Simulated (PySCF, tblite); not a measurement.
# C5H5BrFO radical: geometry, infrared bands and EPR parameters

Wanted: the infrared bands and EPR parameters of C5H5BrFO radical (`FCC1=C[C@H](Br)[CH]O1`), by calculation.

The runs use tblite 0.8.0 and PySCF 2.14.0, with density-fitted response routines of our own; the level of theory stands in each step. All values are computed, except where a source is named. Atoms count from 0, in the outputs and in this text.

## 1. The molecule as given

13 atoms, charge 0, multiplicity 2; geometry from: force field or distance geometry start.

Bonds of the start (Å): F0–C1 1.38, C1–C2 1.49, C2–C3 1.33, C3–C4 1.49, C4–Br5 1.94, C4–C6 1.53, C6–O7 1.42, O7–C2 1.41, C1–H8 1.09, C1–H9 1.14, C3–H10 1.09, C4–H11 1.10, C6–H12 1.10.

## 2. Optimising the geometry with GFN2-xTB

What the job is given:

```
{"job": {"kind": "relax", "xc": "GFN2-xTB", "basis": "xTB"}, "charge": 0, "multiplicity": 2}
F     -2.412400    -0.772100    -0.992500
C     -2.074000    -0.128000     0.175400
C     -0.593900     0.059500     0.206500
C      0.202400    -0.321800    -0.789500
C      1.604000     0.021300    -0.427700
Br     2.426900    -1.509700     0.424000
C      1.392900     1.147500     0.582800
O      0.200100     0.666000     1.194900
H     -2.642000     0.797600     0.211100
H     -2.414700    -0.712700     1.090900
H     -0.088100    -0.832100    -1.705600
H      2.179200     0.387700    -1.294200
H      2.215200     1.197200     1.306200
```

Run with:

```
OMP_NUM_THREADS=1 python probes_run.py task.json out
```

This one command runs all jobs of the session in turn.

The program printed:

```text
step      E/eV     max force
  0    -708.11710    3.869
  1    -708.54054    2.593
  2    -709.04324    1.689
  3    -709.34025    1.925
  4    -709.47526    1.468
  5    -709.59066    1.211
  6    -709.80186    0.764
  7    -709.84470    0.517
  8    -709.88178    0.373
  9    -709.90728    0.472
 10    -709.93165    0.426
 11    -709.95011    0.382
 12    -709.96482    0.316
 13    -709.98089    0.273
 14    -709.99373    0.263
 15    -710.00034    0.171
 16    -710.00322    0.145
 17    -710.00528    0.120
 18    -710.00731    0.104
 19    -710.00888    0.114
 20    -710.01000    0.093
 21    -710.01107    0.107
 22    -710.01252    0.150
 23    -710.01445    0.160
 24    -710.01650    0.128
 25    -710.01814    0.105
 26    -710.01927    0.090
 27    -710.02012    0.098
 28    -710.02091    0.097
 29    -710.02159    0.072
 30    -710.02219    0.065
 31    -710.02280    0.064
 32    -710.02343    0.075
 33    -710.02401    0.084
 34    -710.02451    0.074
 35    -710.02516    0.069
 36    -710.02624    0.095
 37    -710.02808    0.149
 38    -710.03086    0.193
 39    -710.03446    0.196
 40    -710.03884    0.205
 41    -710.04491    0.243
 42    -710.05335    0.285
 43    -710.06138    0.213
 44    -710.06650    0.135
 45    -710.06905    0.123
 46    -710.07043    0.099
 47    -710.07105    0.101
 48    -710.07191    0.093
 49    -710.07233    0.041
 50    -710.07255    0.036
 51    -710.07266    0.034
 52    -710.07282    0.038
 53    -710.07299    0.038
 54    -710.07321    0.040
 55    -710.07350    0.046
 56    -710.07381    0.035
 57    -710.07402    0.027
 58    -710.07412    0.019
 59    -710.07418    0.023
 60    -710.07428    0.029
 61    -710.07450    0.046
 62    -710.07490    0.066
 63    -710.07542    0.066
 64    -710.07589    0.047
 65    -710.07623    0.053
 66    -710.07652    0.053
 67    -710.07681    0.046
 68    -710.07706    0.036
 69    -710.07725    0.033
 70    -710.07741    0.036
 71    -710.07762    0.038
 72    -710.07784    0.034
 73    -710.07800    0.027
 74    -710.07810    0.033
 75    -710.07820    0.035
 76    -710.07836    0.034
 77    -710.07861    0.040
 78    -710.07890    0.049
 79    -710.07913    0.042
 80    -710.07927    0.026
 81    -710.07934    0.021
 82    -710.07939    0.019
 83    -710.07943    0.015
 84    -710.07946    0.015
 85    -710.07948    0.011
 86    -710.07950    0.014
 87    -710.07952    0.016
 88    -710.07956    0.018
 89    -710.07961    0.025
 90    -710.07966    0.030
 91    -710.07973    0.033
 92    -710.07985    0.037
 93    -710.08010    0.041
 94    -710.08061    0.066
 95    -710.08125    0.076
 96    -710.08180    0.055
 97    -710.08111    0.152
 98    -710.08218    0.049
 99    -710.08229    0.034
100    -710.08242    0.032
101    -710.08288    0.043
102    -710.08294    0.022
103    -710.08301    0.015
104    -710.08305    0.015
105    -710.08306    0.014
106    -710.08309    0.018
107    -710.08312    0.013
108    -710.08314    0.014
109    -710.08316    0.008
```

Along the way: (not every step is listed)

```csv
step,energy from step 0 (eV),largest force (eV/Å)
0,0.0000,3.8688
1,-0.4234,2.5932
2,-0.9261,1.6889
3,-1.2231,1.9250
4,-1.3582,1.4683
5,-1.4736,1.2112
6,-1.6848,0.7635
7,-1.7276,0.5172
8,-1.7647,0.3729
17,-1.8882,0.1198
26,-1.9022,0.0903
35,-1.9081,0.0685
44,-1.9494,0.1352
53,-1.9559,0.0377
62,-1.9578,0.0659
71,-1.9605,0.0385
80,-1.9622,0.0258
89,-1.9625,0.0245
98,-1.9651,0.0491
104,-1.9659,0.0151
105,-1.9660,0.0141
106,-1.9660,0.0181
107,-1.9660,0.0132
108,-1.9660,0.0136
109,-1.9661,0.0081
```

Distances of close pairs at the start and the end, largest changes first:

```csv
bond,before (Å),after (Å),change (Å)
C4–Br5,1.936,3.282,+1.347
C4–C6,1.528,1.378,-0.150
C6–O7,1.425,1.339,-0.086
C3–C4,1.488,1.405,-0.083
C2–O7,1.405,1.346,-0.059
C2–C3,1.331,1.373,+0.042
C1–H9,1.138,1.099,-0.040
C4–H11,1.103,1.070,-0.033
```

The next job starts from the end point, and lists it.

## 3. Vibrational analysis with GFN2-xTB

What the job is given:

```
{"job": {"kind": "ir", "xc": "GFN2-xTB", "basis": "xTB"}, "charge": 0, "multiplicity": 2}
F     -2.716472    -0.360653    -0.873871
C     -2.018179    -0.207214     0.290520
C     -0.587302     0.092157     0.005112
C      0.176514    -0.110926    -1.117527
C      1.466124     0.343714    -0.794818
Br     2.428910    -1.696525     1.589379
C      1.399324     0.774676     0.511844
O      0.153104     0.645172     0.984078
H     -2.483432     0.610063     0.854178
H     -2.120395    -1.144742     0.853917
H     -0.158391    -0.530115    -2.043512
H      2.333978     0.332581    -1.420646
H      2.121828     1.252299     1.143620
```

The program printed:

```text
mode    cm-1     km/mol
  1      24.9      7.33
  2      42.7      5.02
  3      72.5      0.17
  4      95.1     12.23
  5     176.9      4.71
  6     242.1      1.76
  7     425.6      3.55
  8     573.2      0.73
  9     595.9      1.24
 10     693.9      7.85
 11     791.7     23.99
 12     820.9      6.13
 13     851.8      0.18
 14     853.2      2.82
 15     943.9      7.22
 16     955.1      0.23
 17    1037.3     50.66
 18    1063.2     48.50
 19    1099.3     39.45
 20    1112.8     11.33
 21    1171.0      2.50
 22    1200.6     13.14
 23    1219.5     22.94
 24    1309.7     35.13
 25    1391.8     16.10
 26    1408.0     27.26
 27    1424.4     70.42
 28    1532.3     42.94
 29    2900.9      9.07
 30    2934.5      9.87
 31    3171.0      2.46
 32    3193.3      1.08
 33    3202.3      0.43
```

Which atoms move in the most intense modes:

```csv
cm⁻¹,km/mol,atoms
792,24.0,H12 81 %
1037,50.7,"H10 39 %, H11 28 %"
1063,48.5,"C1 40 %, F0 30 %, H11 14 %"
1099,39.5,"H11 16 %, H12 16 %, H10 15 %, C3 13 %"
1310,35.1,"H8 29 %, C1 24 %, H9 22 %"
1408,27.3,"H9 43 %, H8 43 %"
1424,70.4,"C6 41 %, C4 32 %"
1532,42.9,"C2 53 %, C3 28 %"
```

The optimised geometry no longer has the bonds of the starting formula, so what follows describes that rearranged structure.

## 4. EPR parameters: B3LYP/def2-TZVP-core+pcH-1

Settings changed since step 3:

```diff
@@ -1,2 +1,2 @@
-{"job": {"kind": "ir", "xc": "GFN2-xTB", "basis": "xTB"}, "charge": 0, "multiplicity": 2}
+{"job": {"kind": "epr", "basis": "pcH-1"}, "charge": 0, "multiplicity": 2}
 F     -2.716472    -0.360653    -0.873871
```

Method: UKS B3LYP, def2-TZVP-core on Br, pcH-1 on C F H O, non-relativistic, mean-field spin-orbit, GIAO.

The program printed:

```text
UKS, coarse grid
  cycle   1  E = -2942.60528510  |g| = 1.61e+00
  cycle   2  E = -2942.32905302  |g| = 9.85e-01
  cycle   3  E = -2942.41512427  |g| = 8.17e-01
  cycle   4  E = -2942.75430961  |g| = 1.97e-01
  cycle   5  E = -2942.76563528  |g| = 7.23e-02
  cycle   6  E = -2942.76769652  |g| = 3.81e-02
  cycle   7  E = -2942.76872880  |g| = 1.02e-02
  cycle   8  E = -2942.76882605  |g| = 6.51e-03
  cycle   9  E = -2942.76889289  |g| = 2.74e-03
  cycle  10  E = -2942.76891306  |g| = 2.04e-03
  cycle  11  E = -2942.76893023  |g| = 1.18e-03
  cycle  12  E = -2942.76893868  |g| = 8.97e-04
UKS, final grid
  cycle   1  E = -2942.76891071  |g| = 9.71e-04
  cycle   2  E = -2942.76891048  |g| = 1.78e-03
  cycle   3  E = -2942.76891196  |g| = 2.75e-04
  cycle   4  E = -2942.76891228  |g| = 2.26e-04
  cycle   5  E = -2942.76891276  |g| = 1.05e-04
  cycle   6  E = -2942.76891281  |g| = 5.20e-05
  cycle   7  E = -2942.76891282  |g| = 2.28e-05
E = -2942.76891282 Eh   <S^2> = 0.7553 (exact 0.7500)
g shifts (ppm)      1          2          3
  rmc          -262       -262       -262
  gc            -35         77         72
  oz_so        -822     586992     649552
  total       -1022     586936     649369
hyperfine (MHz)  atom isotope    a_iso     a_fc   dipolar eigenvalues
    0   19F       4.59       4.59     -3.42     -3.24      6.66
    1   13C      -6.88      -6.88     -0.64      0.17      0.47
    2   13C      17.07      17.07    -15.71    -14.44     30.15
    3   13C     -10.80     -10.80     -5.52      2.49      3.03
    4   13C      11.67      11.67    -13.98    -12.75     26.73
    5  79Br     -17.97     -17.97   -517.26   -516.34   1033.60
    6   13C      24.59      24.59    -13.34    -11.96     25.30
    7   17O       2.23       2.23     -2.05     -1.51      3.56
    8    1H      15.95      15.95     -1.23     -1.07      2.30
    9    1H      25.90      25.90     -1.85     -0.20      2.05
   10    1H       1.69       1.69     -1.52      0.14      1.38
   11    1H     -10.42     -10.42     -7.31     -0.91      8.22
   12    1H      -0.54      -0.54     -7.37     -2.10      9.47
```

It took 3.4 min on 1 thread of Arm Neoverse V2, shared host; peak memory 1.4 GiB.

Principal g values 2.00130, 2.58926, 2.65169; g(iso) = 2.41408, against 2.00232 for a free electron. They are not to be trusted: the run shows nearly degenerate orbitals, where second-order g theory doesn't apply.

Hyperfine couplings, nucleus by nucleus at this fixed geometry (no averaging over rotations):

```csv
nuclei,isotope,a(iso) (MHz),"a(iso) (G, at g = 2.0023)",largest dipolar term (MHz)
H9,1H,25.9,9.2,2.0
C6,13C,24.6,8.8,25.3
Br5,79Br,-18.0,-6.4,1033.6
C2,13C,17.1,6.1,30.1
H8,1H,16.0,5.7,2.3
C4,13C,11.7,4.2,26.7
C3,13C,-10.8,-3.9,-5.5
H11,1H,-10.4,-3.7,8.2
C1,13C,-6.9,-2.5,-0.6
F0,19F,4.6,1.6,6.7
O7,17O,2.2,0.8,3.6
H10,1H,1.7,0.6,-1.5
H12,1H,-0.5,-0.2,9.5
```

Mulliken spin populations:

F0 0.00; C1 -0.01; C2 0.17; C3 -0.05; C4 0.14; Br5 0.68; C6 0.09; O7 -0.02; H8 0.01; H9 0.01; H10 0.00; H11 -0.01; H12 0.00

The fields below are evaluated on a grid from the run's orbitals.

ELF in a plane through or near 6 of the atoms.

Values, 10 rows by 14 columns:
```
0.00 0.00 0.00 0.00 0.00 0.00 0.00 0.00 0.00 0.00 0.00 0.00 0.00 0.00
0.00 0.00 0.00 0.00 0.01 0.00 0.00 0.00 0.00 0.00 0.00 0.00 0.00 0.00
0.00 0.00 0.02 0.07 0.06 0.01 0.01 0.02 0.00 0.00 0.00 0.00 0.00 0.00
0.00 0.00 0.03 0.03 0.07 0.07 0.62 0.70 0.02 0.12 0.17 0.05 0.00 0.00
0.00 0.00 0.01 0.04 0.53 0.64 0.52 0.72 0.69 0.20 0.59 0.06 0.00 0.00
0.00 0.00 0.00 0.03 0.54 0.82 0.18 0.72 0.52 0.54 0.77 0.68 0.13 0.00
0.00 0.00 0.13 0.97 0.99 0.43 0.58 0.13 0.18 0.20 0.86 0.74 0.09 0.00
0.00 0.00 0.06 0.97 0.96 0.20 0.44 0.96 0.69 0.01 0.19 0.07 0.00 0.00
0.00 0.00 0.00 0.00 0.01 0.00 0.04 0.45 0.16 0.00 0.00 0.00 0.00 0.00
0.00 0.00 0.00 0.00 0.00 0.00 0.00 0.00 0.00 0.00 0.00 0.00 0.00 0.00
```
The map spans 10.7 Å across and 9.3 Å up, centred on the molecule. Atoms in the plane (x, y in Å): F0 (2.8, -0.8), C1 (2.0, 0.3), C2 (0.6, 0.0), C3 (-0.1, -1.1), C4 (-1.5, -0.8), H11 (-2.3, -1.5).

On the surface of density 0.002 e/bohr³ the electrostatic potential runs from -1.08 V near Br5 to 1.49 V near H12.

The spin density lies nearest to Br5 60 %; C2, C4 about 11 % each; C6 9 %.

## 5. Results

| quantity | value |
| --- | --- |
| strongest single infrared mode (GFN2-xTB) | 1424 cm⁻¹, 70 km/mol |
| zero-point energy (GFN2-xTB) | 55.1 kcal/mol |
| g(iso) (B3LYP) | 2.41408 |
| ⟨S²⟩ | 0.755 (exact 0.75) |
| largest a(iso) | 1H on H9, 25.9 MHz |
| potential on the surface of density 0.002 e/bohr³, 1st and 99th percentile | -1.08 V and 1.49 V |
| property runs in this session | 1, of which 0 failed and 1 gave unsound results |

**Reading.** The optimisation took 109 steps and gained 1.966 eV; among the close pairs (by a distance rule), C4–Br5 changed most, from 1.936 to 3.282 Å. All 33 modes are real, so the xTB geometry is a minimum. The strongest single mode, at 1424 cm⁻¹, moves mainly C6 and C4. GFN2-xTB is a fitted tight-binding method: band positions and strengths are rough. Its intensities can rank the bands wrongly. The structure rearranged or came apart on optimisation; the results belong to the end geometry, not to the formula as drawn. Br5 carries the largest spin population, 0.68 e. The isotropic g lies 411.8 ppt above the free-electron value. These values are not to be trusted: the run shows nearly degenerate orbitals, where second-order g theory doesn't apply. The hyperfine terms hold no scalar relativity, which the heavier nuclei need. Their spin-orbit part is missing too, as the state is near-degenerate. The conformer search found further structures of the same energy, which may be mirror or relabelled copies of this one.
